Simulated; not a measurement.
# Al4Ni3Pd: properties of a relaxed candidate, part 2 of 4

The task, for Al4Ni3Pd: compute bands, density of states and charges, tighten the relaxation, compute its phonons and see how the gap depends on the level of theory.

DFT PBE, scalar-relativistic, plane waves, PAW.

## Step 4: Tight relaxation for the response runs, on the response runs' mesh and smearing

File input.yaml:

```yaml
crystal:
  lattice:
    - [4.1439582, 0.0, 0.0]
    - [0.0, 4.1439582, 0.0]
    - [0.0, 0.0, 5.9459083]
  atoms:
    - { symbol: Al, position: [0.5, 0.0, 0.739191] }
    - { symbol: Al, position: [0.5, 0.0, 0.260809] }
    - { symbol: Al, position: [0.0, 0.5, 0.739191] }
    - { symbol: Al, position: [0.0, 0.5, 0.260809] }
    - { symbol: Ni, position: [0.0, 0.0, 0.5] }
    - { symbol: Ni, position: [0.0, 0.0, 0.0] }
    - { symbol: Ni, position: [0.5, 0.5, 0.5] }
    - { symbol: Pd, position: [0.5, 0.5, 0.0] }
basis:
  ecutwfc: 420
kpoints:
  mp_grid: { grid: [10, 10, 6] }
hamiltonian:
  xc: pbe
scf:
  occupations: { method: fermi_dirac, width: 0.15 }
output:
  forces: true
  stress: true
  eigenvalues: true
relax:
  adjacent_minimum: "off"
  f_tol: 0.001
  max_steps: 60
  cell: { stress_tol: 0.01 }
```

Started as:

```
> dft run input.yaml --threads 4 --pin off --max-ram 8192MiB --backend cpu --events-out ev --progress --plain --runs-dir out
```

What it wrote:

```text
Warning: RAYON_NUM_THREADS=4 ignored (pool sized by the plan → 4); use --threads N
band count auto-derived: 52 (N_el = 84.0; filled up to band 42; 51 by the electrons, moments and atoms)
Engine: dft, x86_64-unknown-linux-gnu
Pseudopotentials: kind: paw
Pseudopotential: Al, paw, valence charge 3, recommended cutoff 420 eV (normal), Al.paw
Pseudopotential: Ni, paw, valence charge 18, recommended cutoff 420 eV (normal), Ni.paw
Pseudopotential: Pd, paw, valence charge 18, recommended cutoff 420 eV (normal), Pd.paw
Functional definition: PBE
  parameter kappa = 0.804
  parameter beta = 0.06672455060314922
  exchange = pbe_x(kappa = kappa, mu = beta*pi^2/3)
  correlation = pbe_c(beta = beta)
Crystal: 8 atoms, lattice volume = 102.105 Å³
Basis set: ecut = 420 eV, 1955 PW (Γ), exchange–correlation on 60×60×80 points (8 copies of the dense FFT grid, shifted against one another)
Bands: 52, of which v1, the nominal top of the filled ones, is band 42 counted from 1 (41 counted from 0)
Symmetry: 16 space group operations
Space group: P4/mmm (ITA 123), of the structure as read, at distance tolerance 4.7e-5 Å
k-points: 84 of 600
Non-local potential: Al, projectors of the file, l = 0: 2, l = 1: 2, l = 2: 1
Non-local potential: Ni, projectors of the file, l = 0: 3, l = 1: 2, l = 2: 3, l = 3: 1
Non-local potential: Pd, projectors of the file, l = 0: 2, l = 1: 2, l = 2: 2, l = 3: 1
PAW form: soft (Blöchl's): semilocal exchange-correlation on the pseudo side does not see the compensation charge
PAW one-centre angular grid: Al, 110 points (default); XC on 64 Gauss nodes
PAW one-centre angular grid: Ni, 590 points (default); XC on 64 Gauss nodes
PAW one-centre angular grid: Pd, 590 points (default); XC on 64 Gauss nodes
Initial density: superposition of atomic densities (neutral atoms: chi_scale 0, normalization atom), corrected by the library's trained network
Initial wavefunctions: pseudopotential atomic-orbital guess
Functional: x = pbe(κ = 0.804, μ = 0.2195149727645171), c = pbe(β = 0.06672455060314922)
SCF iter   1: F=—  HF=-26647.620807 eV  |F-HF|=—  |Δ(HF+E_count)|=         —  Δρ=4.11e-3  dr2=1.59e-2  ethr=1.77e-3  ⟨swp⟩=7.6  Hψ=17755  notcnv=0  defer=11
preconditioner: auto → Kerker (q_TF=auto, 2.641 Å⁻¹)  [metal: Δε(μ)=0.013 eV  Ē_g=7.149 eV  σ=0.150 eV  W_gap=0.02  n_scr=36 (ndim 8)  ℏωp=26.5 eV  f_vac=0.000  D(μ)=3.35/eV (n_scr^D=28)]
SCF iter   2: F=—  HF=-26647.619351 eV  |F-HF|=—  |Δ(HF+E_count)|=   1.46e-3  Δρ=1.60e-3  dr2=3.28e-3  ethr=1.90e-5  ⟨swp⟩=2.0  Hψ=5791  notcnv=0  defer=7
SCF iter   3: F=—  HF=-26647.619165 eV  |F-HF|=—  |Δ(HF+E_count)|=   1.85e-4  Δρ=6.61e-4  dr2=6.76e-4  ethr=3.91e-6  ⟨swp⟩=1.1  Hψ=4427  notcnv=0  defer=7
SCF iter   4: F=—  HF=-26647.619094 eV  |F-HF|=—  |Δ(HF+E_count)|=   7.11e-5  Δρ=1.59e-4  dr2=1.03e-4  ethr=8.05e-7  ⟨swp⟩=1.0  Hψ=4343  notcnv=0  defer=7
SCF iter   5: F=—  HF=-26647.619079 eV  |F-HF|=—  |Δ(HF+E_count)|=   1.51e-5  Δρ=1.12e-4  dr2=2.14e-5  ethr=1.23e-7  ⟨swp⟩=1.7  Hψ=5334  notcnv=0  defer=7
SCF iter   6: F=—  HF=-26647.619240 eV  |F-HF|=—  |Δ(HF+E_count)|=   1.61e-4  Δρ=3.82e-5  dr2=1.15e-6  ethr=2.54e-8  ⟨swp⟩=1.6  Hψ=5010  notcnv=0  defer=7
SCF iter   7: F=—  HF=-26647.619240 eV  |F-HF|=—  |Δ(HF+E_count)|=   6.64e-8  Δρ=1.04e-5  dr2=1.74e-7  ethr=1.36e-9  ⟨swp⟩=2.1  Hψ=6659  notcnv=0  defer=7
SCF iter   8: F=-26647.619240 eV  HF=-26647.619240 eV  |F-HF|=1.00e-8  |Δ(HF+E_count)|=   2.17e-8  Δρ=3.64e-6  dr2=1.28e-8  ethr=1.19e-10  ⟨swp⟩=6.1  Hψ=16090  notcnv=0
SCF 1 converged in 8 iterations: F = -26647.619240 eV  dr2 = 1.28e-8
relax step   1: F+E_penalty+E_count = -26647.61924009 eV  Δ(F+E_penalty+E_count) = +0.000e0 eV  max|allowed force component| = 2.647e-3 eV/Å  Δτ_max = 0.0000 Å  P = +0.161 GPa  Ω = 102.105 Å³  (8 SCF iters, dr2 threshold 1.00e-7 eV, accepted)
Crystal: 8 atoms, lattice volume = 102.187 Å³
Initial density: handed on by an earlier stage of this run
Initial wavefunctions: those handed on with the density
iter 1 solved again at ethr=1.09e-7 eV; its pass at ethr=3.10e-3 eV (dr2=9.19e-5 eV) is discarded
SCF iter   1: F=—  HF=-26647.619122 eV  |F-HF|=—  |Δ(HF+E_count)|=         —  Δρ=2.02e-4  dr2=9.89e-5  ethr=1.09e-7  ⟨swp⟩=1.9  Hψ=17702  notcnv=0
preconditioner: auto → Kerker (q_TF=auto, 2.641 Å⁻¹)  [metal: Δε(μ)=0.009 eV  Ē_g=7.144 eV  σ=0.150 eV  W_gap=0.02  n_scr=36 (ndim 8)  ℏωp=26.5 eV  f_vac=0.000  D(μ)=3.35/eV (n_scr^D=28)]
SCF iter   2: F=—  HF=-26647.619277 eV  |F-HF|=—  |Δ(HF+E_count)|=   1.54e-4  Δρ=9.11e-5  dr2=2.97e-5  ethr=1.09e-7  ⟨swp⟩=1.0  Hψ=4368  notcnv=0
SCF iter   3: F=—  HF=-26647.619259 eV  |F-HF|=—  |Δ(HF+E_count)|=   1.76e-5  Δρ=3.02e-5  dr2=3.58e-6  ethr=3.54e-8  ⟨swp⟩=1.0  Hψ=4369  notcnv=0
SCF iter   4: F=—  HF=-26647.619258 eV  |F-HF|=—  |Δ(HF+E_count)|=   5.00e-7  Δρ=1.27e-5  dr2=1.36e-7  ethr=4.26e-9  ⟨swp⟩=1.7  Hψ=4897  notcnv=0
iter 5 did not close the SCF: its close was put off for the readings that it lacked (scf_convergence_deferred on its scf_iter line)
SCF iter   5: F=-26647.619258 eV  HF=-26647.619258 eV  |F-HF|=2.98e-8  |Δ(HF+E_count)|=   1.51e-8  Δρ=5.75e-6  dr2=2.78e-8  ethr=1.62e-10  ⟨swp⟩=2.0  Hψ=6488  notcnv=0
SCF iter   6: F=-26647.619258 eV  HF=-26647.619258 eV  |F-HF|=1.08e-9  |Δ(HF+E_count)|=   5.03e-9  Δρ=8.71e-7  dr2=1.40e-9  ethr=3.31e-11  ⟨swp⟩=2.3  Hψ=14117  notcnv=0
SCF 2 converged in 6 iterations: F = -26647.619258 eV  dr2 = 1.40e-9
relax step   2: F+E_penalty+E_count = -26647.61925845 eV  Δ(F+E_penalty+E_count) = -1.836e-5 eV  max|allowed force component| = 2.605e-3 eV/Å  Δτ_max = 0.0000 Å  P = +0.036 GPa  Ω = 102.187 Å³  energy of the carried Pulay correction = -3.197e-5 eV  (6 SCF iters, dr2 threshold 7.16e-8 eV, accepted)
Crystal: 8 atoms, lattice volume = 102.210 Å³
iter 1 solved again at ethr=1.82e-8 eV; its pass at ethr=3.10e-3 eV (dr2=1.53e-5 eV) is discarded
SCF iter   1: F=—  HF=-26647.619113 eV  |F-HF|=—  |Δ(HF+E_count)|=         —  Δρ=7.76e-5  dr2=1.59e-5  ethr=1.82e-8  ⟨swp⟩=1.2  Hψ=15643  notcnv=0
preconditioner: auto → Kerker (q_TF=auto, 2.641 Å⁻¹)  [metal: Δε(μ)=0.009 eV  Ē_g=7.142 eV  σ=0.150 eV  W_gap=0.01  n_scr=36 (ndim 8)  ℏωp=26.5 eV  f_vac=0.000  D(μ)=3.35/eV (n_scr^D=28)]
SCF iter   2: F=—  HF=-26647.619257 eV  |F-HF|=—  |Δ(HF+E_count)|=   1.45e-4  Δρ=3.73e-5  dr2=5.67e-6  ethr=1.82e-8  ⟨swp⟩=1.0  Hψ=4368  notcnv=0
SCF iter   3: F=—  HF=-26647.619253 eV  |F-HF|=—  |Δ(HF+E_count)|=   4.33e-6  Δρ=1.33e-5  dr2=6.85e-7  ethr=6.75e-9  ⟨swp⟩=1.0  Hψ=4372  notcnv=0
SCF iter   4: F=—  HF=-26647.619253 eV  |F-HF|=—  |Δ(HF+E_count)|=   8.13e-8  Δρ=5.55e-6  dr2=2.27e-8  ethr=8.16e-10  ⟨swp⟩=1.6  Hψ=4585  notcnv=0
iter 5 did not close the SCF: its close was put off for the readings that it lacked (scf_convergence_deferred on its scf_iter line)
SCF iter   5: F=-26647.619253 eV  HF=-26647.619253 eV  |F-HF|=3.93e-9  |Δ(HF+E_count)|=   1.64e-9  Δρ=2.17e-6  dr2=3.82e-9  ethr=2.70e-11  ⟨swp⟩=2.0  Hψ=6530  notcnv=0
SCF iter   6: F=-26647.619253 eV  HF=-26647.619253 eV  |F-HF|=1.24e-10  |Δ(HF+E_count)|=  6.37e-10  Δρ=3.41e-7  dr2=1.68e-10  ethr=4.55e-12  ⟨swp⟩=2.9  Hψ=16028  notcnv=0
SCF 3 converged in 6 iterations: F = -26647.619253 eV  dr2 = 1.68e-10
relax step   3: F+E_penalty+E_count = -26647.61925300 eV  Δ(F+E_penalty+E_count) = +5.454e-6 eV  max|allowed force component| = 3.633e-4 eV/Å  Δτ_max = 0.0002 Å  P = -0.000 GPa  Ω = 102.210 Å³  energy of the carried Pulay correction = -4.129e-5 eV  (6 SCF iters, dr2 threshold 4.29e-9 eV, accepted)
Initial wavefunctions: pseudopotential atomic-orbital guess (no wavefunctions were taken with the density)
iter 1 solved again at ethr=4.71e-7 eV; its pass at ethr=3.10e-3 eV (dr2=3.96e-4 eV) is discarded
SCF iter   1: F=—  HF=-26647.619130 eV  |F-HF|=—  |Δ(HF+E_count)|=         —  Δρ=4.68e-6  dr2=1.92e-8  ethr=4.71e-7  ⟨swp⟩=2.7  Hψ=26622  notcnv=0
eigensolver tolerance schedule: the retry pair's looser diagonalisation over-reported the residual by 20648.07 of it (diagonalisation noise at an unbounded share of the residual, at the tolerance the schedule requests for it); recorded, not acted on — ethr = c·dr2/N_el stays at c = 1.0e-1
preconditioner: auto → Kerker (q_TF=auto, 2.641 Å⁻¹)  [metal: Δε(μ)=0.008 eV  Ē_g=7.142 eV  σ=0.150 eV  W_gap=0.01  n_scr=36 (ndim 8)  ℏωp=26.5 eV  f_vac=0.000  D(μ)=3.35/eV (n_scr^D=28)]
SCF iter   2: F=—  HF=-26647.619281 eV  |F-HF|=—  |Δ(HF+E_count)|=   1.51e-4  Δρ=2.48e-6  dr2=3.80e-9  ethr=2.28e-11  ⟨swp⟩=3.0  Hψ=11480  notcnv=0
SCF iter   3: F=—  HF=-26647.619281 eV  |F-HF|=—  |Δ(HF+E_count)|=  1.35e-10  Δρ=1.23e-6  dr2=9.50e-10  ethr=4.52e-12  ⟨swp⟩=1.0  Hψ=4368  notcnv=0
SCF iter   4: F=—  HF=-26647.619281 eV  |F-HF|=—  |Δ(HF+E_count)|=  1.20e-10  Δρ=4.63e-7  dr2=1.65e-10  ethr=1.13e-12  ⟨swp⟩=1.0  Hψ=4369  notcnv=0
SCF iter   5: F=—  HF=-26647.619281 eV  |F-HF|=—  |Δ(HF+E_count)|=  2.18e-11  Δρ=1.08e-7  dr2=1.52e-11  ethr=1.00e-12  ⟨swp⟩=1.0  Hψ=4368  notcnv=0
SCF iter   6: F=—  HF=-26647.619281 eV  |F-HF|=—  |Δ(HF+E_count)|=  3.64e-12  Δρ=5.96e-8  dr2=3.53e-12  ethr=1.00e-12  ⟨swp⟩=1.0  Hψ=4368  notcnv=0
iter 7 did not close the SCF: its close was put off for the readings that it lacked (scf_convergence_deferred on its scf_iter line)
SCF iter   7: F=-26647.619281 eV  HF=-26647.619281 eV  |F-HF|=3.64e-12  |Δ(HF+E_count)|=  3.64e-12  Δρ=1.37e-8  dr2=1.68e-13  ethr=1.00e-12  ⟨swp⟩=1.0  Hψ=4368  notcnv=0
iter 8 did not close the SCF: its close was put off for the readings that it lacked (scf_convergence_deferred on its scf_iter line)
SCF iter   8: F=-26647.619281 eV  HF=-26647.619281 eV  |F-HF|=3.64e-12  |Δ(HF+E_count)|=  3.64e-12  Δρ=4.43e-9  dr2=1.59e-14  ethr=1.00e-12  ⟨swp⟩=1.0  Hψ=4368  notcnv=0
iter 9 did not close the SCF: its close was put off for the readings that it lacked (scf_convergence_deferred on its scf_iter line)
SCF iter   9: F=-26647.619281 eV  HF=-26647.619281 eV  |F-HF|=3.64e-12  |Δ(HF+E_count)|=  3.64e-12  Δρ=2.56e-9  dr2=5.51e-15  ethr=1.00e-12  ⟨swp⟩=1.0  Hψ=4368  notcnv=0
iter 10 did not close the SCF: its close was put off for the readings that it lacked (scf_convergence_deferred on its scf_iter line)
SCF iter  10: F=-26647.619281 eV  HF=-26647.619281 eV  |F-HF|=3.64e-12  |Δ(HF+E_count)|=  3.64e-12  Δρ=4.54e-10  dr2=5.03e-16  ethr=1.00e-12  ⟨swp⟩=1.0  Hψ=4368  notcnv=0
SCF iter  11: F=-26647.619281 eV  HF=-26647.619281 eV  |F-HF|=0.00e0  |Δ(HF+E_count)|=  7.28e-12  Δρ=3.02e-10  dr2=9.46e-17  ethr=1.00e-12  ⟨swp⟩=2.9  Hψ=11969  notcnv=0
SCF 4 converged in 11 iterations: F = -26647.619281 eV  dr2 = 9.46e-17
relax step   4: F+E_penalty+E_count = -26647.61928118 eV  Δ(F+E_penalty+E_count) = -2.819e-5 eV  max|allowed force component| = 3.507e-4 eV/Å  Δτ_max = 0.0000 Å  P = +0.000 GPa  Ω = 102.210 Å³  stress off target by 4.31e-4 GPa  SCF on the basis re-selected at this cell (its energy is not comparable with the rows above)  (11 SCF iters)
basis re-selected at this cell: Δ(F+E_penalty+E_count) = -2.819e-5 eV, ΔP = +0.000 GPa vs the last step (what re-selecting the basis moved, of the pressure what is left beyond the Pulay correction that the steps carried, after the strain that the cell walked since its last selection, with what the two solves' SCF thresholds leave and, on support functions, any second-order correction that the steps lacked; it is no measure of the basis error at this ecutwfc). This SCF's stress stands 4.31e-4 GPa from its target on what of the cell is left free (relax.cell.stress_tol is 1.00e-2 GPa) and its largest allowed force component is 3.51e-4 eV/Å (relax.f_tol is 1.00e-3 eV/Å): within both
SCF converged after 11 iterations
Free energy (F): -26647.619281 eV
Harris-Foulkes:  -26647.619281 eV  (|F-HF|=0.00e0)
Internal energy: -26647.369623 eV  (E = F + TS)
E sigma→0 (E₀):  -26647.494452 eV
Entropy (-TS):   -0.249658 eV (-31.207 meV/atom)
Fermi energy:    14.167338 eV
--- Per-component energies (eV) ---
  E_band       = -1229.180478
  E_kinetic    = 1470.364028
  E_local      = -15929.344546  (includes V_loc(G=0)·N_el)
  E_nonlocal   = 2170.395998
  E_hartree    = 6831.954675
  E_xc         = -587.839853
  E_vxc        = -663.353757  (∫ρ·V_xc dr)
  E_paw        = -10520.027318  (= ΣΔE_a)
  E_vpaw       = -1941.153476  (= ΣTr[D̂ρ^β])
  E_aug_tail   = 0.001926  (compensation charges beyond the density's cutoff)
  E_ewald      = -10082.874533
  E_smearing   = -0.249658  (= −TS)
  E_closure    = -0.000000  (closes the sum)
  Σ components = -26647.619281   (vs F -26647.619281, Δ=0.00e0)
--- Forces (eV/Å), atoms counted from 1 ---
  atom   1  Al     0.00000000     0.00000000     0.00035072
  atom   2  Al     0.00000000     0.00000000    -0.00035072
  atom   3  Al     0.00000000     0.00000000     0.00035072
  atom   4  Al     0.00000000     0.00000000    -0.00035072
  atom   5  Ni    -0.00000000     0.00000000     0.00000000
  atom   6  Ni     0.00000000    -0.00000000     0.00000000
  atom   7  Ni     0.00000000     0.00000000     0.00000000
  atom   8  Pd     0.00000000     0.00000000     0.00000000
  max |Σ_I F_I| component: 1.30e-18 eV/Å
--- Stress (GPa, compression-positive) ---
       -0.000035       0.000000       0.000000
        0.000000      -0.000035       0.000000
        0.000000       0.000000       0.000431
  P = ⅓ Tr σ = 0.0001 GPa (0.001 kbar)
--- Band table (eV; the first three rows and the last of 84) ---
  k-point 0: bands = ["-89.1314", "-89.1292", "-88.9698", "-71.2403", "-49.5586", "-49.5586", "-49.5420", "-49.5420", "-49.5329", "-49.5242", "-49.3969", "-49.3765", "-49.3765", "-37.0024", "-36.9764", "-36.9764", "3.2731", "7.2544", "7.3196", "8.1100", "9.1587", "9.1587", "9.6760", "9.7940", "9.8926", "11.1049", "11.2713", "11.3852", "11.3852", "11.3861", "11.3861", "12.0939", "12.0939", "12.4808", "12.5682", "12.5682", "12.6473", "13.0275", "13.0899", "13.1300", "13.4052", "15.7742", "16.1908", "16.2438", "16.2438", "16.5760", "16.9238", "18.6133", "18.6133", "18.9232", "18.9625", "19.4168"]
  k-point 1: bands = ["-89.1314", "-89.1292", "-88.9698", "-71.2403", "-49.5587", "-49.5587", "-49.5420", "-49.5420", "-49.5329", "-49.5241", "-49.3970", "-49.3765", "-49.3765", "-37.0025", "-36.9765", "-36.9765", "3.3946", "6.1764", "8.1508", "8.3627", "9.1788", "9.1788", "9.6071", "9.9003", "9.9346", "10.9881", "10.9881", "11.1603", "11.2596", "11.7066", "11.7066", "12.2758", "12.2758", "12.4813", "12.5736", "12.5736", "12.6444", "12.8363", "13.0909", "13.1288", "13.4792", "15.7070", "15.7109", "15.7109", "16.2197", "16.4923", "17.0229", "17.9553", "19.1729", "19.2161", "19.2161", "19.6679"]
  k-point 2: bands = ["-89.1314", "-89.1292", "-88.9698", "-71.2403", "-49.5587", "-49.5587", "-49.5420", "-49.5420", "-49.5329", "-49.5239", "-49.3973", "-49.3765", "-49.3765", "-37.0025", "-36.9765", "-36.9765", "3.7532", "5.1895", "8.2446", "9.0827", "9.2231", "9.2231", "9.4585", "9.9159", "10.3290", "10.6913", "10.6913", "11.2359", "11.3576", "11.8739", "11.8739", "12.3230", "12.3230", "12.3555", "12.4828", "12.6385", "13.0101", "13.0101", "13.0933", "13.1260", "13.8441", "14.7902", "14.7902", "15.6110", "16.2451", "16.2921", "16.3975", "17.1359", "19.8753", "19.9473", "19.9473", "20.7965"]
  k-point 83: bands = ["-89.1305", "-89.1301", "-88.9698", "-71.2403", "-49.5603", "-49.5603", "-49.5406", "-49.5406", "-49.5326", "-49.5240", "-49.3974", "-49.3766", "-49.3766", "-37.0022", "-36.9777", "-36.9777", "7.3973", "7.3973", "7.9927", "8.1998", "8.1998", "8.5052", "8.5118", "8.7221", "10.2804", "10.3464", "10.5392", "10.5392", "11.2176", "11.6638", "11.6658", "11.7886", "11.7886", "11.9849", "11.9961", "12.2727", "12.2964", "12.2964", "12.3894", "12.3894", "13.3956", "13.4039", "13.4207", "13.5522", "18.4017", "18.5670", "18.5670", "18.7631", "18.8285", "18.8421", "18.8421", "19.3512"]
--- Relaxed structure (3 steps of the walk, 3 accepted, 1 SCFs on fresh bases) ---
  F+E_penalty+E_count = -26647.61928118 eV   max|allowed force component| = 3.507e-4 eV/Å   (the final SCF, on the basis selected at the relaxed cell)
  cell:  # Å, volume = 102.2104 Å³
    - [4.145173504738751, -1.0672173800930844e-35, 0.0]
    - [-1.0672173800930844e-35, 4.145173504738751, 0.0]
    - [0.0, 0.0, 5.94853138547711]
  atoms:
    - { symbol: Al, position: [0.5, 5.673292509669894e-39, 0.739221412813497] }
    - { symbol: Al, position: [0.5, 5.673292509669894e-39, 0.26077858718650304] }
    - { symbol: Al, position: [-3.829472444027283e-38, 0.5, 0.739221412813497] }
    - { symbol: Al, position: [-4.964130945961312e-38, 0.5, 0.26077858718650304] }
    - { symbol: Ni, position: [3.829472444027278e-38, -5.6732925096700413e-39, 0.49999999999999994] }
    - { symbol: Ni, position: [-7.517112575312805e-38, 5.6732925096700413e-39, -5.69825772290703e-22] }
    - { symbol: Ni, position: [0.5, 0.5, 0.49999999999999994] }
    - { symbol: Pd, position: [0.5, 0.5, -5.69825772290703e-22] }
```

Run time: 32 s. Hardware: 4 threads of Intel Xeon Platinum 8259CL at 2.50GHz (Skylake/Cascade Lake), shared host; peak memory 0.72 GiB.

Relaxation path:

```
step  E - E(step 1) (eV/cell)  largest force component (eV/Å)  pressure (GPa)  volume (Å³)
   1                   0.0000                          0.0026            0.16       102.11
   2                   0.0000                          0.0026            0.04       102.19
   3                   0.0000                          0.0004            0.00       102.21
   4                   0.0000                          0.0004            0.00       102.21
```

Step 1 is the start. Step 4 repeats the geometry before it on a plane-wave basis chosen anew for that cell, so its energy need not be comparable with the rows above.

|  | before | after | change |
| --- | --- | --- | --- |
| a (Å) | 4.144 | 4.145 | 0.0 % |
| b (Å) | 4.144 | 4.145 | 0.0 % |
| c (Å) | 5.946 | 5.949 | 0.0 % |
| volume (Å³/atom) | 12.76 | 12.78 | +0.1 % |
| shortest distance (Å) | 2.513 | 2.514 | 0.0 % |
| space group (0.01 Å) | P4/mmm | P4/mmm | same |

The run keeps the 16 symmetry operations of the start, so it could not have lowered the symmetry.

## Step 5: The same system, input altered

Changes to input.yaml since step 4:

```diff
@@ -20,8 +20,10 @@
   xc: pbe
+  hubbard: { sites: [{ species: Ni, l: d, u_eff: -5.0 }] }
 scf:
   occupations: { method: fermi_dirac, width: 0.15 }
+  max_iter: 50
 output:
   forces: true
+  eigenvalues: true
   stress: true
-  eigenvalues: true
 relax:
```

Started as:

```
> dft run input.yaml --threads 4 --pin off --max-ram 8192MiB --backend cpu --events-out ev --progress --plain --runs-dir out
```

What it wrote (excerpt; [...] marks lines left out):

```text
Warning: RAYON_NUM_THREADS=4 ignored (pool sized by the plan → 4); use --threads N
[...]
Al: projections on atomic orbitals take those of the free atom [Ne] 3s2 3p1, of charge +0.00 (hamiltonian.pseudopotentials.projection_atoms); the dataset's partial waves leave at most 3.3e-8 of an orbital's norm unspanned inside its sphere
[...]
    - { symbol: Al, position: [-1.032539236759949e-36, 0.49999999999999994, 0.7404590539804383] }
    - { symbol: Al, position: [3.403975505801836e-38, 0.49999999999999994, 0.25954094601956174] }
    - { symbol: Ni, position: [-2.609714554448219e-37, -9.502764953697319e-38, 0.5] }
    - { symbol: Ni, position: [-5.55982665947664e-37, -1.4041398961433353e-37, 0.0] }
    - { symbol: Ni, position: [0.49999999999999994, 0.49999999999999994, 0.5] }
    - { symbol: Pd, position: [0.49999999999999994, 0.49999999999999994, 0.0] }
```

It took 84 s on 4 threads of Intel Xeon Platinum 8259CL at 2.50GHz (Skylake/Cascade Lake), shared host; peak memory 1 GiB.

## Step 6: A look at that input

The run converged and reported no error. That alone doesn't make the input a sound one.

In the input, hamiltonian.hubbard.sites is [{species: Ni, l: d, u_eff: -5.0}]. The U is negative: it rewards fractional occupations of the shell, where a positive U penalises them, and shifts its filled levels up and its empty ones down.

The way back: delete hamiltonian.hubbard.sites.

```tsv
run	ending	energy change	pressure (GPa)	gap (eV)	force (eV/Å)	cycles	time
step 4	converged	0	0.0	0.00	0.00	31	32 s
altered	converged	-933.2 meV/atom (Hubbard term changed: no physical gain or loss)	0.0	0.00	0.00	78	84 s
```

Changing the Hubbard U moves the energy by -933.2 meV/atom, and the final volume goes from 102.21 to 103.33 Å³. The U term adds an energy of its own, so the shift says nothing about which run is better. Cost: 78 SCF cycles against 31, 84 s against 32 s.

(Part 2 of 4 ends here.)
